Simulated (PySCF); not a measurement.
# Fr2: changing the method

Starting from one script, swap the method and compare what comes out for Fr2.

Computed with PySCF 2.14.0. Level: method and basis as typed in the scripts.

4 further runs of the same task are left out: 4 that didn't finish.

**1. The starting structure**

Fr2: 2 atoms, charge 0, spin multiplicity 1.


**2. The run that the others are compared with**

File input.py:

```python
from pyscf import gto, scf

mol = gto.M(
    atom='Fr 0 0 0; Fr 0 0 4.41',
    basis='crenbl',
    ecp={'Fr': 'crenbl'},
    charge=0,
    spin=0,
    symmetry=True,
    verbose=4,
)
mf = scf.RHF(mol)
mf.kernel()
mf.nuc_grad_method().kernel()
mf.dip_moment()
print('orbital energies (hartree):', mf.mo_energy[..., max(0, mol.nelec[1]-3):mol.nelec[0]+3].round(4))
```

The run is started by

```console
OMP_NUM_THREADS=1 python input.py
```

Log:

```text
PySCF version 2.14.0

[INPUT] verbose = 4
[INPUT] num. atoms = 2
[INPUT] num. electrons = 18
[INPUT] charge = 0
[INPUT] spin (= nelec alpha-beta = 2S) = 0
[INPUT] symmetry True subgroup None
[INPUT] Mole.unit = angstrom
[INPUT] Symbol           X                Y                Z      unit          X                Y                Z       unit  Magmom
[INPUT]  1 Fr     0.000000000000   0.000000000000   0.000000000000 AA    0.000000000000   0.000000000000   0.000000000000 Bohr   0.0
[INPUT]  2 Fr     0.000000000000   0.000000000000   4.410000000000 AA    0.000000000000   0.000000000000   8.333692209332 Bohr   0.0

nuclear repulsion = 9.71958142506123
point group symmetry = Dooh
symmetry origin: [0.        0.        4.1668461]
symmetry axis x: [1. 0. 0.]
symmetry axis y: [0. 1. 0.]
symmetry axis z: [0. 0. 1.]
num. orbitals of irrep A1g = 14
num. orbitals of irrep E1gx = 9
num. orbitals of irrep E1gy = 9
num. orbitals of irrep A1u = 14
num. orbitals of irrep E1uy = 9
num. orbitals of irrep E1ux = 9
num. orbitals of irrep E2gx = 4
num. orbitals of irrep E2gy = 4
num. orbitals of irrep E2uy = 4
num. orbitals of irrep E2ux = 4
number of shells = 28
number of NR pGTOs = 80
number of NR cGTOs = 80
basis = crenbl
ecp = {'Fr': 'crenbl'}

******** <class 'pyscf.scf.hf_symm.SymAdaptedRHF'> ********
method = SymAdaptedRHF
initial guess = minao
damping factor = 0
level_shift factor = 0
DIIS = <class 'pyscf.scf.diis.CDIIS'>
diis_start_cycle = 1
diis_space = 8
diis_damp = 0
SCF conv_tol = 1e-09
SCF conv_tol_grad = None
SCF max_cycles = 50
direct_scf = True
direct_scf_tol = 1e-13
Freeze 0 electrons in irreps []
    18 free electrons in irreps A1g E1gx E1gy A1u E1uy E1ux E2gx E2gy E2uy E2ux
Set gradient conv threshold to 3.16228e-05
Initial guess from minao.
init E= -21.781923720925
HOMO (A1g) = -0.219102971298711  LUMO (A1u) = -0.124079154318216  gap/eV = 2.58573
cycle= 1 E= -37.8266662949943  delta_E=  -16  |g|= 0.706  |ddm|= 71.1
HOMO (A1g) = -0.104940624587303  LUMO (A1u) = 0.00981032645216207  gap/eV = 3.12253
cycle= 2 E= -37.8705948372382  delta_E= -0.0439  |g|= 0.0795  |ddm|= 10.5
HOMO (A1g) = -0.120465929124431  LUMO (A1u) = 0.00604190423589523  gap/eV = 3.44245
cycle= 3 E= -37.8719399226753  delta_E= -0.00135  |g|= 0.031  |ddm|= 1.58
HOMO (A1g) = -0.117604428065106  LUMO (A1u) = 0.00585810516321161  gap/eV = 3.35959
cycle= 4 E= -37.8722643506239  delta_E= -0.000324  |g|= 0.00184  |ddm|= 0.212
HOMO (A1g) = -0.117946286635774  LUMO (A1u) = 0.00564221436801216  gap/eV = 3.36301
cycle= 5 E= -37.8722713827026  delta_E= -7.03e-06  |g|= 0.000592  |ddm|= 0.039
HOMO (A1g) = -0.118011329087853  LUMO (A1u) = 0.00557570303545218  gap/eV = 3.36297
cycle= 6 E= -37.8722729126833  delta_E= -1.53e-06  |g|= 0.000163  |ddm|= 0.0165
HOMO (A1g) = -0.118012716801411  LUMO (A1u) = 0.00556895677852132  gap/eV = 3.36283
cycle= 7 E= -37.8722730112432  delta_E= -9.86e-08  |g|= 2.43e-05  |ddm|= 0.00403
HOMO (A1g) = -0.118011709407407  LUMO (A1u) = 0.0055693984442593  gap/eV = 3.36281
cycle= 8 E= -37.872273012572  delta_E= -1.33e-09  |g|= 3.64e-06  |ddm|= 0.00128
HOMO (A1g) = -0.11801134707322  LUMO (A1u) = 0.00556955124865155  gap/eV = 3.36281
cycle= 9 E= -37.8722730126025  delta_E= -3.06e-11  |g|= 7.83e-07  |ddm|= 9.68e-05
HOMO (A1g) = -0.118011467357727  LUMO (A1u) = 0.00556942816692341  gap/eV = 3.36281
Extra cycle  E= -37.8722730126031  delta_E= -5.68e-13  |g|= 3.21e-07  |ddm|= 2.26e-05
converged SCF energy = -37.8722730126031

******** <class 'pyscf.grad.rhf.Gradients'> for <class 'pyscf.scf.hf_symm.SymAdaptedRHF'> ********
unit = Eh/Bohr

WARN: Unable to to identify input symmetry using original axes.
Different symmetry axes will be used.

--------------- SymAdaptedRHF gradients ---------------
         x                y                z
0 Fr     0.0000000000     0.0000000000     0.0055714823
1 Fr     0.0000000000     0.0000000000    -0.0055714823
----------------------------------------------
Dipole moment(X, Y, Z, Debye):  0.00000,  0.00000,  0.00000
orbital energies (hartree): [-0.6147 -0.6094 -0.118   0.0056  0.0295  0.0295]
```

Wall time 3.2 s (1 thread of Arm Neoverse V1, shared host); peak memory 0.16 GiB.

Base result: E(SCF) = -37.872273 Eh, 9 cycles, μ = 0.00 D, gradient on the second atom -0.0056 Eh/bohr.

The bond length is a typed value, not an optimised one.

(Part 1 of 3 ends here.)
